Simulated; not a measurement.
# CdMo7: a trial structure relaxed, part 2 of 3

Aim: relax a trial structure of CdMo7 and see where it ends.

DFT PBE, scalar-relativistic, plane waves, PAW. Earlier steps stand in the parts before.

## 3. Rough relaxation on the coarse mesh

input.yaml reads:

```yaml
crystal:
  lattice:
    - [0.0, 4.13259487, 4.13259487]
    - [4.13259487, 0.0, 4.13259487]
    - [4.13259487, 4.13259487, 0.0]
  atoms:
    - { symbol: Cd, position: [0.0, 0.0, 0.0] }
    - { symbol: Mo, position: [0.5, 0.5, 0.5] }
    - { symbol: Mo, position: [0.5, 0.0, 0.0] }
    - { symbol: Mo, position: [0.5, 0.0, 0.5] }
    - { symbol: Mo, position: [0.0, 0.5, 0.5] }
    - { symbol: Mo, position: [0.0, 0.5, 0.0] }
    - { symbol: Mo, position: [0.5, 0.5, 0.0] }
    - { symbol: Mo, position: [0.0, 0.0, 0.5] }
basis:
  ecutwfc: 420
kpoints:
  mp_grid: { grid: [4, 4, 4] }
hamiltonian:
  xc: pbe
scf:
  occupations: { method: gaussian, width: 0.1 }
  lower_state_search: "off"
output:
  forces: true
  stress: true
  eigenvalues: true
relax:
  adjacent_minimum: "off"
  f_tol: 0.04
  max_steps: 70
  cell: { stress_tol: 0.4 }
```

Launch:

```
$ dft run input.yaml --threads 1 --pin off --max-ram 2560MiB --backend cpu --events-out ev --progress --plain --runs-dir out
```

The log of the run:

```text
Warning: RAYON_NUM_THREADS=1 ignored (pool sized by the plan → 1); use --threads N
Engine: dft, x86_64-unknown-linux-gnu
Pseudopotentials: kind: paw
Pseudopotential: Cd, paw, valence charge 20, recommended cutoff 420 eV (normal), Cd.paw
Pseudopotential: Mo, paw, valence charge 14, recommended cutoff 420 eV (normal), Mo.paw
Functional definition: PBE
  parameter kappa = 0.804
  parameter beta = 0.06672455060314922
  exchange = pbe_x(kappa = kappa, mu = beta*pi^2/3)
  correlation = pbe_c(beta = beta)
Crystal: 8 atoms, lattice volume = 141.156 Å³
Basis set: ecut = 420 eV, 2733 PW (Γ), exchange–correlation on 80×80×80 points (8 copies of the dense FFT grid, shifted against one another)
Bands: 71, of which v1, the nominal top of the filled ones, is band 59 counted from 1 (58 counted from 0)
Symmetry: 48 space group operations
Space group: Fm-3m (ITA 225), of the structure as read, at distance tolerance 5.2e-5 Å
k-points: 8 of 64
Non-local potential: Cd, projectors of the file, l = 0: 3, l = 1: 2, l = 2: 2, l = 3: 1
Non-local potential: Mo, projectors of the file, l = 0: 3, l = 1: 2, l = 2: 2, l = 3: 1
PAW form: soft (Blöchl's): semilocal exchange-correlation on the pseudo side does not see the compensation charge
PAW one-centre angular grid: Cd, 590 points (default); XC on 64 Gauss nodes
PAW one-centre angular grid: Mo, 590 points (default); XC on 64 Gauss nodes
Initial density: superposition of atomic densities (neutral atoms: chi_scale 0, normalization atom), corrected by the library's trained network
Initial wavefunctions: pseudopotential atomic-orbital guess
Functional: x = pbe(κ = 0.804, μ = 0.2195149727645171), c = pbe(β = 0.06672455060314922)
SCF iter   1: F=—  HF=-42942.696656 eV  |F-HF|=—  |Δ(HF+E_count)|=         —  Δρ=5.76e-3  dr2=4.21e-2  ethr=1.77e-3  ⟨swp⟩=4.5  Hψ=1750  notcnv=0
preconditioner: auto → Resta (q_TF=auto, 2.648 Å⁻¹)  ε∞=24.9  [insulator: Δε(μ)=0.115 eV  Ē_g=4.694 eV  σ=0.100 eV  W_gap=0.58  n_scr=58 (ndim 8)  ℏωp=23.0 eV  f_vac=0.000  D(μ)=5.54/eV (n_scr^D=58)  ε∞_Penn≈24.9]
SCF iter   2: F=—  HF=-42942.690551 eV  |F-HF|=—  |Δ(HF+E_count)|=   6.10e-3  Δρ=2.81e-3  dr2=1.23e-2  ethr=3.56e-5  ⟨swp⟩=1.9  Hψ=715  notcnv=0
SCF iter   3: F=—  HF=-42942.687336 eV  |F-HF|=—  |Δ(HF+E_count)|=   3.22e-3  Δρ=4.57e-4  dr2=4.11e-4  ethr=1.04e-5  ⟨swp⟩=2.1  Hψ=748  notcnv=0
SCF iter   4: F=—  HF=-42942.687252 eV  |F-HF|=—  |Δ(HF+E_count)|=   8.40e-5  Δρ=1.41e-4  dr2=2.79e-5  ethr=3.49e-7  ⟨swp⟩=2.0  Hψ=740  notcnv=0
SCF iter   5: F=—  HF=-42942.687250 eV  |F-HF|=—  |Δ(HF+E_count)|=   1.29e-6  Δρ=3.61e-5  dr2=1.47e-6  ethr=2.37e-8  ⟨swp⟩=2.1  Hψ=964  notcnv=0
SCF iter   6: F=-42942.687250 eV  HF=-42942.687250 eV  |F-HF|=6.85e-9  |Δ(HF+E_count)|=   9.69e-8  Δρ=6.92e-6  dr2=4.79e-8  ethr=8.47e-11  ⟨swp⟩=6.9  Hψ=2398  notcnv=0
SCF 1 converged in 6 iterations: F = -42942.687250 eV  dr2 = 4.79e-8
relax step   1: F+E_penalty+E_count = -42942.68725032 eV  Δ(F+E_penalty+E_count) = +0.000e0 eV  max|allowed force component| = 6.025e-29 eV/Å  Δτ_max = 0.0000 Å  P = -15.453 GPa  Ω = 141.156 Å³  (6 SCF iters, dr2 threshold 1.00e-7 eV, accepted)
Crystal: 8 atoms, lattice volume = 121.502 Å³
Basis set: ecut = 420 eV, 2421 PW (Γ), exchange–correlation on 80×80×80 points (8 copies of the dense FFT grid, shifted against one another)
Initial density: handed on by an earlier stage of this run
Initial wavefunctions: those handed on with the density
iter 1 solved again at ethr=7.84e-5 eV; its pass at ethr=3.10e-3 eV (dr2=9.25e-2 eV) is discarded
SCF iter   1: F=—  HF=-42942.850857 eV  |F-HF|=—  |Δ(HF+E_count)|=         —  Δρ=9.69e-3  dr2=9.27e-2  ethr=7.84e-5  ⟨swp⟩=1.0  Hψ=2868  notcnv=0
preconditioner: auto → Resta (q_TF=auto, 2.715 Å⁻¹)  ε∞=22.1  [insulator: Δε(μ)=0.140 eV  Ē_g=5.391 eV  σ=0.100 eV  W_gap=0.54  n_scr=50 (ndim 8)  ℏωp=24.8 eV  f_vac=0.000  D(μ)=5.76/eV (n_scr^D=58)  ε∞_Penn≈22.1]
SCF iter   2: F=—  HF=-42942.846092 eV  |F-HF|=—  |Δ(HF+E_count)|=   4.76e-3  Δρ=5.12e-3  dr2=2.37e-2  ethr=7.84e-5  ⟨swp⟩=2.0  Hψ=617  notcnv=0
SCF iter   3: F=—  HF=-42942.846243 eV  |F-HF|=—  |Δ(HF+E_count)|=   1.51e-4  Δρ=1.12e-3  dr2=1.40e-3  ethr=2.01e-5  ⟨swp⟩=1.9  Hψ=623  notcnv=0
SCF iter   4: F=—  HF=-42942.846098 eV  |F-HF|=—  |Δ(HF+E_count)|=   1.46e-4  Δρ=2.23e-4  dr2=5.34e-5  ethr=1.19e-6  ⟨swp⟩=2.0  Hψ=740  notcnv=0
SCF iter   5: F=—  HF=-42942.846050 eV  |F-HF|=—  |Δ(HF+E_count)|=   4.77e-5  Δρ=4.06e-5  dr2=3.07e-6  ethr=4.53e-8  ⟨swp⟩=2.0  Hψ=1035  notcnv=0
SCF iter   6: F=-42942.846049 eV  HF=-42942.846050 eV  |F-HF|=3.37e-7  |Δ(HF+E_count)|=   5.58e-7  Δρ=1.21e-5  dr2=4.14e-7  ethr=6.78e-10  ⟨swp⟩=6.5  Hψ=2055  notcnv=0
SCF 2 converged in 6 iterations: F = -42942.846049 eV  dr2 = 4.14e-7
relax step   2: F+E_penalty+E_count = -42942.84604934 eV  Δ(F+E_penalty+E_count) = -1.588e-1 eV  max|allowed force component| = 3.787e-29 eV/Å  Δτ_max = 0.0000 Å  P = +17.230 GPa  Ω = 121.502 Å³  energy of the carried Pulay correction = +5.476e-3 eV  (6 SCF iters, dr2 threshold 8.00e-7 eV, accepted)
Crystal: 8 atoms, lattice volume = 131.127 Å³
Basis set: ecut = 420 eV, 2637 PW (Γ), exchange–correlation on 80×80×80 points (8 copies of the dense FFT grid, shifted against one another)
iter 1 solved again at ethr=3.09e-5 eV; its pass at ethr=3.10e-3 eV (dr2=3.65e-2 eV) is discarded
SCF iter   1: F=—  HF=-42943.266712 eV  |F-HF|=—  |Δ(HF+E_count)|=         —  Δρ=5.12e-3  dr2=3.59e-2  ethr=3.09e-5  ⟨swp⟩=1.9  Hψ=2725  notcnv=0
preconditioner: auto → Resta (q_TF=auto, 2.681 Å⁻¹)  ε∞=22.9  [insulator: Δε(μ)=0.095 eV  Ē_g=5.090 eV  σ=0.100 eV  W_gap=0.50  n_scr=50 (ndim 8)  ℏωp=23.8 eV  f_vac=0.000  D(μ)=6.20/eV (n_scr^D=58)  ε∞_Penn≈22.9]
SCF iter   2: F=—  HF=-42943.264575 eV  |F-HF|=—  |Δ(HF+E_count)|=   2.14e-3  Δρ=2.59e-3  dr2=8.14e-3  ethr=3.04e-5  ⟨swp⟩=2.0  Hψ=618  notcnv=0
preconditioner: auto → Kerker (q_TF=auto, 2.681 Å⁻¹)  [metal: Δε(μ)=0.087 eV  Ē_g=5.071 eV  σ=0.100 eV  W_gap=0.46  n_scr=50 (ndim 8)  ℏωp=23.8 eV  f_vac=0.000  D(μ)=6.31/eV (n_scr^D=58)]
SCF iter   3: F=—  HF=-42943.264378 eV  |F-HF|=—  |Δ(HF+E_count)|=   1.97e-4  Δρ=7.46e-4  dr2=1.20e-3  ethr=6.89e-6  ⟨swp⟩=2.0  Hψ=606  notcnv=0
SCF iter   4: F=—  HF=-42943.264227 eV  |F-HF|=—  |Δ(HF+E_count)|=   1.51e-4  Δρ=1.54e-4  dr2=5.06e-5  ethr=1.02e-6  ⟨swp⟩=2.0  Hψ=765  notcnv=0
SCF iter   5: F=—  HF=-42943.264195 eV  |F-HF|=—  |Δ(HF+E_count)|=   3.18e-5  Δρ=4.65e-5  dr2=7.58e-6  ethr=4.29e-8  ⟨swp⟩=2.0  Hψ=797  notcnv=0
SCF iter   6: F=-42943.264193 eV  HF=-42943.264193 eV  |F-HF|=5.98e-7  |Δ(HF+E_count)|=   1.73e-6  Δρ=1.81e-5  dr2=7.35e-7  ethr=6.78e-10  ⟨swp⟩=3.9  Hψ=1967  notcnv=0
SCF 3 converged in 6 iterations: F = -42943.264193 eV  dr2 = 7.35e-7
relax step   3: F+E_penalty+E_count = -42943.26419281 eV  Δ(F+E_penalty+E_count) = -4.181e-1 eV  max|allowed force component| = 3.776e-28 eV/Å  Δτ_max = 0.0000 Å  P = -1.976 GPa  Ω = 131.127 Å³  energy of the carried Pulay correction = +2.695e-3 eV  (6 SCF iters, dr2 threshold 8.00e-7 eV, accepted)
Crystal: 8 atoms, lattice volume = 130.067 Å³
iter 1 solved again at ethr=1.99e-7 eV; its pass at ethr=3.10e-3 eV (dr2=2.35e-4 eV) is discarded
SCF iter   1: F=—  HF=-42943.271767 eV  |F-HF|=—  |Δ(HF+E_count)|=         —  Δρ=5.28e-4  dr2=3.11e-4  ethr=1.99e-7  ⟨swp⟩=3.0  Hψ=2573  notcnv=0
preconditioner: auto → Kerker (q_TF=auto, 2.684 Å⁻¹)  [metal: Δε(μ)=0.066 eV  Ē_g=5.091 eV  σ=0.100 eV  W_gap=0.36  n_scr=50 (ndim 8)  ℏωp=23.9 eV  f_vac=0.000  D(μ)=6.47/eV (n_scr^D=58)]
SCF iter   2: F=—  HF=-42943.271756 eV  |F-HF|=—  |Δ(HF+E_count)|=   1.13e-5  Δρ=2.88e-4  dr2=8.60e-5  ethr=1.99e-7  ⟨swp⟩=2.0  Hψ=617  notcnv=0
SCF iter   3: F=—  HF=-42943.271757 eV  |F-HF|=—  |Δ(HF+E_count)|=   8.33e-7  Δρ=6.15e-5  dr2=5.13e-6  ethr=7.28e-8  ⟨swp⟩=2.0  Hψ=613  notcnv=0
iter 4 did not close the SCF: its close was put off for the readings that it lacked (scf_convergence_deferred on its scf_iter line)
SCF iter   4: F=-42943.271756 eV  HF=-42943.271756 eV  |F-HF|=1.63e-7  |Δ(HF+E_count)|=   5.11e-7  Δρ=1.35e-5  dr2=2.66e-7  ethr=4.35e-9  ⟨swp⟩=2.0  Hψ=763  notcnv=0
iter 5 did not close the SCF: its close was put off for the readings that it lacked (scf_convergence_deferred on its scf_iter line)
SCF iter   5: F=-42943.271756 eV  HF=-42943.271756 eV  |F-HF|=2.17e-8  |Δ(HF+E_count)|=   6.61e-8  Δρ=3.20e-6  dr2=2.76e-8  ethr=2.25e-10  ⟨swp⟩=2.0  Hψ=1035  notcnv=0
SCF iter   6: F=-42943.271756 eV  HF=-42943.271756 eV  |F-HF|=3.35e-9  |Δ(HF+E_count)|=   6.22e-9  Δρ=1.01e-6  dr2=3.99e-9  ethr=2.34e-11  ⟨swp⟩=1.0  Hψ=1324  notcnv=0
SCF 4 converged in 6 iterations: F = -42943.271756 eV  dr2 = 3.99e-9
relax step   4: F+E_penalty+E_count = -42943.27175629 eV  Δ(F+E_penalty+E_count) = -7.563e-3 eV  max|allowed force component| = 1.678e-28 eV/Å  Δτ_max = 0.0000 Å  P = -0.208 GPa  Ω = 130.067 Å³  energy of the carried Pulay correction = +2.991e-3 eV  (6 SCF iters, dr2 threshold 8.00e-7 eV, accepted)
Initial wavefunctions: pseudopotential atomic-orbital guess (no wavefunctions were taken with the density)
iter 1 solved again at ethr=2.03e-8 eV; its pass at ethr=3.10e-3 eV (dr2=2.40e-5 eV) is discarded
SCF iter   1: F=—  HF=-42943.268373 eV  |F-HF|=—  |Δ(HF+E_count)|=         —  Δρ=1.98e-4  dr2=7.35e-6  ethr=2.03e-8  ⟨swp⟩=3.4  Hψ=3286  notcnv=0
preconditioner: auto → Kerker (q_TF=auto, 2.684 Å⁻¹)  [metal: Δε(μ)=0.067 eV  Ē_g=5.093 eV  σ=0.100 eV  W_gap=0.36  n_scr=50 (ndim 8)  ℏωp=23.9 eV  f_vac=0.000  D(μ)=6.46/eV (n_scr^D=58)]
SCF iter   2: F=—  HF=-42943.268378 eV  |F-HF|=—  |Δ(HF+E_count)|=   5.10e-6  Δρ=1.03e-4  dr2=2.03e-6  ethr=6.23e-9  ⟨swp⟩=2.0  Hψ=856  notcnv=0
SCF iter   3: F=—  HF=-42943.268379 eV  |F-HF|=—  |Δ(HF+E_count)|=   1.29e-6  Δρ=1.35e-5  dr2=4.65e-8  ethr=1.72e-9  ⟨swp⟩=2.0  Hψ=854  notcnv=0
SCF iter   4: F=—  HF=-42943.268379 eV  |F-HF|=—  |Δ(HF+E_count)|=   3.54e-8  Δρ=2.12e-6  dr2=5.25e-9  ethr=3.94e-11  ⟨swp⟩=2.0  Hψ=1027  notcnv=0
iter 5 did not close the SCF: its close was put off for the readings that it lacked (scf_convergence_deferred on its scf_iter line)
SCF iter   5: F=-42943.268379 eV  HF=-42943.268379 eV  |F-HF|=3.27e-10  |Δ(HF+E_count)|=  4.87e-10  Δρ=3.14e-7  dr2=3.83e-10  ethr=4.45e-12  ⟨swp⟩=2.0  Hψ=712  notcnv=0
SCF iter   6: F=-42943.268379 eV  HF=-42943.268379 eV  |F-HF|=1.46e-11  |Δ(HF+E_count)|=  1.09e-10  Δρ=1.02e-7  dr2=2.83e-11  ethr=1.00e-12  ⟨swp⟩=2.0  Hψ=1596  notcnv=0
SCF 5 converged in 6 iterations: F = -42943.268379 eV  dr2 = 2.83e-11
relax step   5: F+E_penalty+E_count = -42943.26837934 eV  Δ(F+E_penalty+E_count) = +3.377e-3 eV  max|allowed force component| = 2.383e-28 eV/Å  Δτ_max = 0.0000 Å  P = -0.202 GPa  Ω = 130.067 Å³  stress off target by 2.02e-1 GPa  SCF on the basis re-selected at this cell (its energy is not comparable with the rows above)  (6 SCF iters)
basis re-selected at this cell: Δ(F+E_penalty+E_count) = +3.377e-3 eV, ΔP = +0.005 GPa vs the last step (what re-selecting the basis moved, of the pressure what is left beyond the Pulay correction that the steps carried, after the strain that the cell walked since its last selection, with what the two solves' SCF thresholds leave and, on support functions, any second-order correction that the steps lacked; it is no measure of the basis error at this ecutwfc). This SCF's stress stands 2.02e-1 GPa from its target on what of the cell is left free (relax.cell.stress_tol is 4.00e-1 GPa) and its largest allowed force component is 2.38e-28 eV/Å (relax.f_tol is 4.00e-2 eV/Å): within both
SCF converged after 6 iterations
Free energy (F): -42943.268379 eV
Harris-Foulkes:  -42943.268379 eV  (|F-HF|=1.46e-11)
Internal energy: -42943.236085 eV  (E = F + TS)
E sigma→0 (E₀):  -42943.252232 eV
Entropy (-TS):   -0.032295 eV (-4.037 meV/atom)
Fermi energy:    19.846709 eV
--- Per-component energies (eV) ---
  E_band       = -750.195510
  E_kinetic    = 3587.243704
  E_local      = -8426.658410  (includes V_loc(G=0)·N_el)
  E_nonlocal   = 1031.371528
  E_hartree    = 3211.088474
  E_xc         = -1460.861821
  E_vxc        = -1824.430326  (∫ρ·V_xc dr)
  E_paw        = -26487.545820  (= ΣΔE_a)
  E_vpaw       = -1539.899427  (= ΣTr[D̂ρ^β])
  E_aug_tail   = 0.000238  (compensation charges beyond the density's cutoff)
  E_ewald      = -14397.873977
  E_smearing   = -0.032295  (= −TS)
  E_closure    = 0.000000  (closes the sum)
  Σ components = -42943.268379   (vs F -42943.268379, Δ=0.00e0)
--- Forces (eV/Å), atoms counted from 1 ---
  atom   1  Cd    -0.00000000     0.00000000    -0.00000000
  atom   2  Mo     0.00000000    -0.00000000     0.00000000
  atom   3  Mo     0.00000000    -0.00000000     0.00000000
  atom   4  Mo     0.00000000     0.00000000     0.00000000
  atom   5  Mo     0.00000000    -0.00000000     0.00000000
  atom   6  Mo     0.00000000    -0.00000000     0.00000000
  atom   7  Mo     0.00000000    -0.00000000     0.00000000
  atom   8  Mo     0.00000000    -0.00000000     0.00000000
  max |Σ_I F_I| component: 1.33e-27 eV/Å
--- Stress (GPa, compression-positive) ---
       -0.202340       0.000000       0.000000
        0.000000      -0.202340       0.000000
        0.000000       0.000000      -0.202340
  P = ⅓ Tr σ = -0.2023 GPa (-2.023 kbar)
--- Band table (eV; the first three rows and the last of 8) ---
  k-point 0: bands = ["-82.9801", "-44.0143", "-44.0143", "-44.0143", "-40.9917", "-40.8250", "-40.8250", "-40.8250", "-40.7564", "-40.7564", "-40.6823", "-15.5883", "-15.5280", "-15.5280", "-15.5280", "-15.3947", "-15.3947", "-15.3947", "-14.8859", "-14.8859", "-14.8859", "-14.6742", "-14.6742", "-14.6742", "-14.5669", "-14.5669", "-14.5669", "-14.5139", "-14.5139", "-14.3756", "-14.3756", "-14.3756", "10.7263", "10.7263", "10.7263", "10.8395", "10.8395", "12.2334", "14.4794", "15.0502", "15.4382", "15.4382", "15.4382", "15.8905", "15.8905", "16.7628", "16.7628", "16.7628", "18.8355", "18.8355", "18.8355", "19.0173", "19.0173", "19.0173", "20.1637", "20.1637", "20.1637", "20.3666", "20.3666", "20.9324", "20.9324", "20.9324", "21.3374", "22.2613", "22.2613", "23.2082", "23.2082", "23.2082", "23.5563", "23.6282", "23.6282"]
  k-point 1: bands = ["-82.9801", "-44.0146", "-44.0144", "-44.0144", "-40.9662", "-40.8466", "-40.8150", "-40.8150", "-40.7664", "-40.7664", "-40.6866", "-15.5082", "-15.4537", "-15.4537", "-15.4159", "-15.3622", "-15.3152", "-15.3152", "-14.9283", "-14.9283", "-14.8525", "-14.7587", "-14.6892", "-14.6892", "-14.6388", "-14.6388", "-14.6021", "-14.5440", "-14.5348", "-14.5348", "-14.3971", "-14.3971", "10.7865", "10.7865", "10.8076", "10.9193", "10.9193", "12.7871", "14.8867", "15.4027", "15.7154", "15.8114", "15.8114", "16.1914", "16.1914", "16.5269", "17.1023", "17.1023", "18.2797", "18.5376", "18.5376", "18.7572", "19.2755", "19.2755", "19.2792", "19.2792", "19.3460", "19.8200", "20.4159", "20.4159", "20.7625", "20.8231", "20.8231", "21.4781", "21.4781", "21.9932", "21.9932", "22.6383", "22.9244", "22.9244", "22.9691"]
  k-point 2: bands = ["-82.9801", "-44.0148", "-44.0144", "-44.0144", "-40.9131", "-40.8963", "-40.7909", "-40.7909", "-40.7906", "-40.7906", "-40.6904", "-15.4406", "-15.3747", "-15.3538", "-15.3538", "-15.2136", "-15.2136", "-15.0567", "-14.9559", "-14.9559", "-14.9499", "-14.8409", "-14.8409", "-14.8052", "-14.7952", "-14.6526", "-14.6526", "-14.6512", "-14.5358", "-14.5358", "-14.4225", "-14.4225", "10.8287", "10.8287", "10.8857", "11.0228", "11.0228", "13.8669", "14.7308", "15.8640", "16.0440", "16.0440", "16.0441", "16.7588", "17.0030", "17.0030", "17.2452", "17.5112", "17.5112", "18.2345", "18.3174", "18.3174", "18.7025", "18.7436", "18.7436", "19.1962", "19.3294", "19.3294", "19.4665", "19.4665", "20.7482", "20.7606", "20.7606", "20.7844", "21.3038", "21.3038", "21.4578", "21.4578", "21.7670", "21.7670", "23.4523"]
  k-point 7: bands = ["-82.9801", "-44.0147", "-44.0147", "-44.0146", "-40.8753", "-40.8753", "-40.8440", "-40.8262", "-40.7762", "-40.7762", "-40.6901", "-15.2953", "-15.2388", "-15.2388", "-15.1760", "-15.1638", "-15.1620", "-15.0747", "-15.0582", "-15.0582", "-14.9912", "-14.9912", "-14.9804", "-14.7973", "-14.7258", "-14.6622", "-14.6407", "-14.6407", "-14.6288", "-14.5267", "-14.5267", "-14.4900", "10.9090", "10.9090", "10.9994", "11.0088", "11.0135", "14.4093", "15.7427", "15.7427", "16.0217", "16.8309", "16.8309", "17.1458", "17.3032", "17.3258", "17.3271", "17.3271", "17.4107", "17.4415", "17.8749", "17.8749", "18.0698", "18.2464", "18.5032", "18.5032", "18.8851", "19.2930", "19.6492", "20.0914", "20.0914", "20.9686", "20.9686", "20.9866", "21.0046", "21.0278", "21.0278", "21.0448", "21.5529", "21.5529", "22.7898"]
--- Relaxed structure (4 steps of the walk, 4 accepted, 1 SCFs on fresh bases) ---
  F+E_penalty+E_count = -42943.26837934 eV   max|allowed force component| = 2.383e-28 eV/Å   (the final SCF, on the basis selected at the relaxed cell)
  cell:  # Å, volume = 130.0672 Å³
    - [1.8598107920068903e-33, 4.021418769835027, 4.021418769835027]
    - [4.021418769835027, 7.643058049343376e-35, 4.021418769835027]
    - [4.021418769835027, 4.021418769835027, 8.662132455922502e-34]
  atoms:
    - { symbol: Cd, position: [1.9114678031572017e-35, -1.6080602153531157e-35, -2.409056247153006e-35] }
    - { symbol: Mo, position: [0.49999999999999994, 0.49999999999999994, 0.49999999999999994] }
    - { symbol: Mo, position: [0.49999999999999994, 0.0, 0.0] }
    - { symbol: Mo, position: [0.49999999999999994, 0.0, 0.4999999999999999] }
    - { symbol: Mo, position: [0.0, 0.49999999999999994, 0.4999999999999999] }
    - { symbol: Mo, position: [0.0, 0.49999999999999994, 0.0] }
    - { symbol: Mo, position: [0.49999999999999994, 0.49999999999999994, 0.0] }
    - { symbol: Mo, position: [5.645928303471094e-35, 5.645928303471094e-35, 0.49999999999999994] }
```

Run time: 50 s. Hardware: 1 thread of Intel Xeon at 2.50GHz (Skylake/Cascade Lake), shared host; peak memory 0.46 GiB.

Relaxation path:

| step | energy from step 1 (eV/cell) | largest force component (eV/Å) | pressure (GPa) | volume (Å³) |
| --- | --- | --- | --- | --- |
| 1 | 0.0000 | 0.0000 | -15.45 | 141.16 |
| 2 | -0.1588 | 0.0000 | 17.23 | 121.50 |
| 3 | -0.5769 | 0.0000 | -1.98 | 131.13 |
| 4 | -0.5845 | 0.0000 | -0.21 | 130.07 |
| 5 | -0.5811 | 0.0000 | -0.20 | 130.07 |

Step 1 is the start. Step 5 repeats the geometry before it on a plane-wave basis chosen anew for that cell, so its energy need not be comparable with the rows above.

Lengths and angles in the start's conventional setting:

|  | before | after | change |
| --- | --- | --- | --- |
| a (Å) | 8.265 | 8.043 | -2.7 % |
| b (Å) | 8.265 | 8.043 | -2.7 % |
| c (Å) | 8.265 | 8.043 | -2.7 % |
| volume (Å³/atom) | 17.64 | 16.26 | -7.9 % |
| shortest distance (Å) | 2.922 | 2.844 | -2.7 % |
| space group (0.01 Å) | Fm-3m | Fm-3m | same |

Forces and stress were held to the start's 48 operations: a distortion of lower symmetry was not tested.

(Part 2 of 3 ends here.)
